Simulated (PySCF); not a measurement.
# C₆H₁₁FO: runs on many settings, part 2 of 3

PySCF 2.14.0. Atoms count from 0.

### 4 Spin-spin couplings: mPW1PW91/3-21G

What the job is given:

```
{"job": {"kind": "j", "xc": "mPW1PW91", "basis": "3-21G", "scf": {"conv": 1e-06}}, "charge": 0, "multiplicity": 1}
F      0.888347     2.620949     0.519788
C      0.691065     1.317837     0.991661
C      1.472809     0.386481     0.058913
C      0.978842    -1.059805     0.102598
C     -0.214576    -1.304831    -0.822410
C     -1.510205    -0.673300    -0.318139
C     -1.393025     0.827252    -0.051704
O     -0.647406     1.088739     1.134096
H      1.102091     1.316249     2.010834
H      1.396470     0.772872    -0.959713
H      2.522908     0.439597     0.349485
H      0.711657    -1.323588     1.127984
H      1.797066    -1.712204    -0.209212
H     -0.370705    -2.381342    -0.920850
H      0.018328    -0.914128    -1.816319
H     -2.301002    -0.834617    -1.053195
H     -1.810334    -1.153177     0.615490
H     -0.956596     1.351792    -0.907075
H     -2.385538     1.244476     0.140306
```

Level: mPW1PW91/3-21G indirect spin-spin coupling, non-relativistic, gas phase.

Output:

```text
final grid: 149152 points
cycle   1  E = -407.9068439867  dE =  8.866e-01  |g| = 7.091e-01  |ddm| = 4.016e+00
cycle   2  E = -407.8569644511  dE =  4.988e-02  |g| = 9.239e-01  |ddm| = 1.456e+00
cycle   3  E = -408.0016454450  dE = -1.447e-01  |g| = 5.328e-02  |ddm| = 8.112e-01
cycle   4  E = -408.0021309935  dE = -4.855e-04  |g| = 2.866e-02  |ddm| = 8.510e-02
cycle   5  E = -408.0023125018  dE = -1.815e-04  |g| = 4.581e-03  |ddm| = 3.646e-02
cycle   6  E = -408.0023162647  dE = -3.763e-06  |g| = 1.485e-03  |ddm| = 5.893e-03
cycle   7  E = -408.0023166587  dE = -3.941e-07  |g| = 3.660e-04  |ddm| = 1.732e-03
converged SCF energy = -408.0023166587

Indirect spin-spin couplings (Hz)
  i      j    bonds     total        FC       PSO       DSO        SD
  0 F    1 C    1   -261.208  -280.464     5.639     1.261    12.356
  0 F    2 C    2     26.323    27.730    -1.946     0.140     0.399
  0 F    3 C    3      4.908     5.275    -0.480    -0.226     0.339
  0 F    4 C    4     -0.302    -0.330     0.219    -0.159    -0.033
  0 F    5 C    4      1.885     1.824     0.329    -0.205    -0.064
  0 F    6 C    3     -0.765    -1.012     0.399     0.006    -0.157
  0 F    7 O    2    -33.697   -14.889   -11.432    -0.045    -7.331
  0 F    8 H    2     46.564    48.046     2.484    -0.196    -3.772
  0 F    9 H    3      9.043     9.113    -0.228     0.894    -0.735
  0 F   10 H    3     -0.047    -1.373     1.918    -0.140    -0.452
  0 F   11 H    4     -1.617    -1.162     0.562    -1.045     0.029
  0 F   12 H    4      1.810     1.791     0.998    -1.148     0.169
  0 F   14 H    5      0.303     0.049     0.694    -0.329    -0.111
  0 F   16 H    5      0.173     0.397     0.823    -1.114     0.068
  0 F   17 H    4      2.054     0.856     0.300     1.187    -0.288
  0 F   18 H    4      1.115     1.412     0.536    -0.698    -0.135
  1 C    2 C    1     35.802    36.029    -0.561     0.334         -
  1 C    3 C    2     -0.716    -0.718    -0.076     0.077         -
  1 C    4 C    3     -0.024    -0.040     0.000     0.015         -
  1 C    5 C    3      0.246     0.259    -0.010    -0.003         -
  1 C    6 C    2     -2.265    -2.128    -0.156     0.020         -
  1 C    7 O    1     23.857    21.584     2.482    -0.210         -
  1 C    8 H    1    128.992   127.650    -0.219     1.561         -
  1 C    9 H    2     -6.040    -6.235    -0.023     0.217         -
  1 C   10 H    2     -2.531    -2.604    -0.139     0.212         -
  1 C   11 H    3      3.789     3.494    -0.076     0.371         -
  1 C   12 H    3      6.951     7.041     0.152    -0.242         -
  1 C   13 H    4     -0.301    -0.174     0.136    -0.264         -
  1 C   16 H    4     -0.165    -0.088     0.026    -0.103         -
  1 C   17 H    3      4.301     4.225    -0.219     0.295         -
  1 C   18 H    3      4.874     5.216     0.097    -0.439         -
  2 C    3 C    1     28.681    28.460    -0.037     0.258         -
  2 C    4 C    2     -1.738    -1.658    -0.126     0.046         -
  2 C    5 C    3     -0.044    -0.073     0.014     0.015         -
  2 C    6 C    3      1.014     0.980    -0.012     0.046         -
  2 C    7 O    2      0.020    -0.122     0.160    -0.017         -
  2 C    8 H    2      1.955     1.963    -0.039     0.032         -
  2 C    9 H    1    105.229   103.095     0.921     1.214         -
  2 C   10 H    1    104.813   102.731     0.972     1.111         -
  2 C   11 H    2     -3.867    -4.012     0.102     0.043         -
  2 C   12 H    2     -3.697    -3.787     0.085     0.005         -
  2 C   13 H    3      7.213     7.419     0.134    -0.340         -
  2 C   14 H    3      3.466     3.339    -0.073     0.201         -
  2 C   15 H    4     -0.385    -0.238     0.119    -0.267         -
  2 C   17 H    4      0.210     0.055    -0.161     0.316         -
  2 C   18 H    4     -0.526    -0.302     0.132    -0.356         -
  3 C    4 C    1     30.191    30.034    -0.085     0.242         -
  3 C    5 C    2     -1.941    -1.890    -0.089     0.039         -
  3 C    6 C    3      0.823     0.789     0.004     0.031         -
  3 C    7 O    3      0.119     0.100     0.047    -0.027         -
  3 C    8 H    3      0.051     0.050     0.022    -0.022         -
  3 C    9 H    2     -4.176    -4.311     0.105     0.030         -
  3 C   10 H    2     -3.791    -3.850     0.093    -0.034         -
  3 C   11 H    1    103.376   101.332     0.932     1.112         -
  3 C   12 H    1    102.822   100.805     0.999     1.019         -
  3 C   13 H    2     -3.776    -3.816     0.079    -0.040         -
  3 C   14 H    2     -3.608    -3.690     0.087    -0.006         -
  3 C   15 H    3      6.749     6.976     0.143    -0.370         -
  3 C   16 H    3      1.550     1.487    -0.026     0.090         -
  3 C   18 H    4     -0.464    -0.268     0.142    -0.337         -
  4 C    5 C    1     30.155    30.019    -0.105     0.241         -
  4 C    6 C    2     -2.103    -2.054    -0.095     0.047         -
  4 C    7 O    3      0.031     0.030     0.009    -0.009         -
  4 C    9 H    3      4.320     4.167    -0.105     0.259         -
  4 C   10 H    3      5.452     5.656     0.127    -0.331         -
  4 C   11 H    2     -3.824    -3.912     0.090    -0.002         -
  4 C   12 H    2     -3.867    -3.884     0.055    -0.038         -
  4 C   13 H    1    102.319   100.342     0.974     1.003         -
  4 C   14 H    1    103.236   101.216     0.951     1.068         -
  4 C   15 H    2     -3.449    -3.470     0.075    -0.053         -
  4 C   16 H    2     -3.692    -3.753     0.080    -0.018         -
  4 C   17 H    3      2.843     2.731    -0.063     0.175         -
  4 C   18 H    3      5.878     6.107     0.138    -0.367         -
  5 C    6 C    1     31.028    31.135    -0.372     0.265         -
  5 C    7 O    2     -2.076    -2.093     0.046    -0.028         -
  5 C    8 H    4     -0.487    -0.313     0.097    -0.272         -
  5 C   10 H    4     -0.638    -0.464     0.154    -0.328         -
  5 C   11 H    3      2.630     2.513    -0.056     0.173         -
  5 C   12 H    3      6.208     6.423     0.146    -0.361         -
  5 C   13 H    2     -3.785    -3.829     0.080    -0.037         -
  5 C   14 H    2     -3.641    -3.701     0.074    -0.015         -
  5 C   15 H    1    100.872    98.802     1.051     1.019         -
  5 C   16 H    1    106.050   104.039     0.933     1.078         -
  5 C   17 H    2     -1.764    -1.778     0.003     0.011         -
  5 C   18 H    2     -2.334    -2.299    -0.003    -0.031         -
  6 C    7 O    1     19.766    20.892    -0.948    -0.178         -
  6 C    8 H    3      6.490     6.901     0.123    -0.534         -
  6 C   10 H    4     -0.274    -0.069     0.147    -0.352         -
  6 C   12 H    4     -0.440    -0.271     0.149    -0.318         -
  6 C   13 H    3      7.116     7.324     0.139    -0.347         -
  6 C   14 H    3      1.551     1.507    -0.070     0.114         -
  6 C   15 H    2     -1.156    -1.243     0.056     0.031         -
  6 C   16 H    2     -5.289    -5.354     0.001     0.064         -
  6 C   17 H    1    108.796   107.269     0.271     1.256         -
  6 C   18 H    1    112.531   111.119     0.267     1.146         -
  7 O    8 H    2    -15.831   -15.949     0.177    -0.059         -
  7 O    9 H    3     -0.432    -0.538     0.053     0.053         -
  7 O   10 H    3     -2.060    -2.316     0.044     0.211         -
  7 O   11 H    4     -0.218    -0.131     0.086    -0.174         -
  7 O   15 H    3     -4.624    -4.826     0.011     0.191         -
  7 O   16 H    3     -1.222    -1.038    -0.047    -0.138         -
  7 O   17 H    2     -1.676    -1.293    -0.366    -0.017         -
  7 O   18 H    2     -9.337    -8.711    -0.576    -0.050         -
  8 H    9 H    3      4.812     6.221     0.897    -2.306         -
  8 H   10 H    3      5.021     4.531    -0.278     0.768         -
  8 H   11 H    4      0.422    -0.220    -0.466     1.108         -
  8 H   12 H    4     -0.800    -0.304     0.445    -0.941         -
  8 H   13 H    5     -0.685    -0.019     0.543    -1.209         -
  8 H   14 H    5     -0.707     0.068     0.588    -1.363         -
  8 H   15 H    5     -0.561     0.379     0.630    -1.570         -
  8 H   16 H    5     -0.182     0.233     0.161    -0.576         -
  8 H   17 H    4     -2.102    -0.754     0.648    -1.997         -
  8 H   18 H    4     -1.674    -0.403     0.629    -1.899         -
  9 H   10 H    2    -14.951   -14.352     0.787    -1.385         -
  9 H   11 H    3      7.046     8.431     0.938    -2.322         -
  9 H   12 H    3      0.392     0.804     0.220    -0.632         -
  9 H   13 H    4     -0.773    -0.102     0.507    -1.177         -
  9 H   14 H    4      0.830    -0.506    -1.100     2.437         -
  9 H   15 H    5     -0.334     0.006     0.260    -0.600         -
  9 H   16 H    5     -0.654     0.013     0.506    -1.173         -
  9 H   17 H    5      1.454    -0.112    -1.188     2.755         -
  9 H   18 H    5     -0.567     0.107     0.400    -1.074         -
 10 H   11 H    3      0.352     0.784     0.230    -0.661         -
 10 H   12 H    3      6.266     6.044    -0.304     0.526         -
 10 H   14 H    4     -0.664    -0.116     0.397    -0.945         -
 10 H   15 H    5     -0.916    -0.068     0.665    -1.512         -
 10 H   16 H    5     -0.706     0.008     0.541    -1.254         -
 10 H   17 H    5     -0.648    -0.029     0.426    -1.045         -
 10 H   18 H    5     -1.310    -0.243     0.696    -1.763         -
 11 H   12 H    2    -14.386   -13.523     0.819    -1.682         -
 11 H   13 H    3      1.140     1.413     0.068    -0.342         -
 11 H   14 H    3      7.335     8.830     0.982    -2.477         -
 11 H   15 H    4     -1.067    -0.259     0.592    -1.400         -
 11 H   16 H    4      0.591    -0.304    -0.821     1.716         -
 11 H   17 H    5     -0.650    -0.016     0.414    -1.048         -
 11 H   18 H    5     -0.676     0.028     0.434    -1.137         -
 12 H   13 H    3      4.354     4.319    -0.186     0.221         -
 12 H   14 H    3      1.287     1.560     0.068    -0.341         -
 12 H   16 H    4     -1.021    -0.342     0.498    -1.178         -
 12 H   17 H    5     -0.568     0.012     0.476    -1.056         -
 12 H   18 H    5     -0.888     0.055     0.711    -1.654         -
 13 H   14 H    2    -14.153   -13.252     0.844    -1.746         -
 13 H   15 H    3      2.065     2.261     0.026    -0.223         -
 13 H   16 H    3      3.200     3.238    -0.101     0.063         -
 13 H   17 H    4     -1.123    -0.360     0.596    -1.358         -
 13 H   18 H    4      0.219     1.051     0.735    -1.568         -
 14 H   15 H    3      3.026     3.066    -0.106     0.066         -
 14 H   16 H    3      7.739     9.244     0.995    -2.500         -
 14 H   17 H    4      0.612    -0.286    -0.774     1.672         -
 14 H   18 H    4     -1.048    -0.331     0.488    -1.204         -
 15 H   16 H    2    -14.597   -13.704     0.898    -1.791         -
 15 H   17 H    3      0.439     0.647     0.076    -0.284         -
 15 H   18 H    3      2.941     2.836    -0.126     0.231         -
 16 H   17 H    3      6.835     8.344     0.931    -2.440         -
 16 H   18 H    3      1.863     2.023     0.070    -0.230         -
 17 H   18 H    2    -13.333   -12.552     0.663    -1.443         -
```

It took 47 s on 1 thread, shared host.

This basis has no tight s functions, so the Fermi-contact terms are rough.

Key values: J(F0,C1) -261.2 Hz, J(C1,H8) 129.0 Hz, J(C6,H18) 112.5 Hz.

(Part 2 of 3 ends here.)
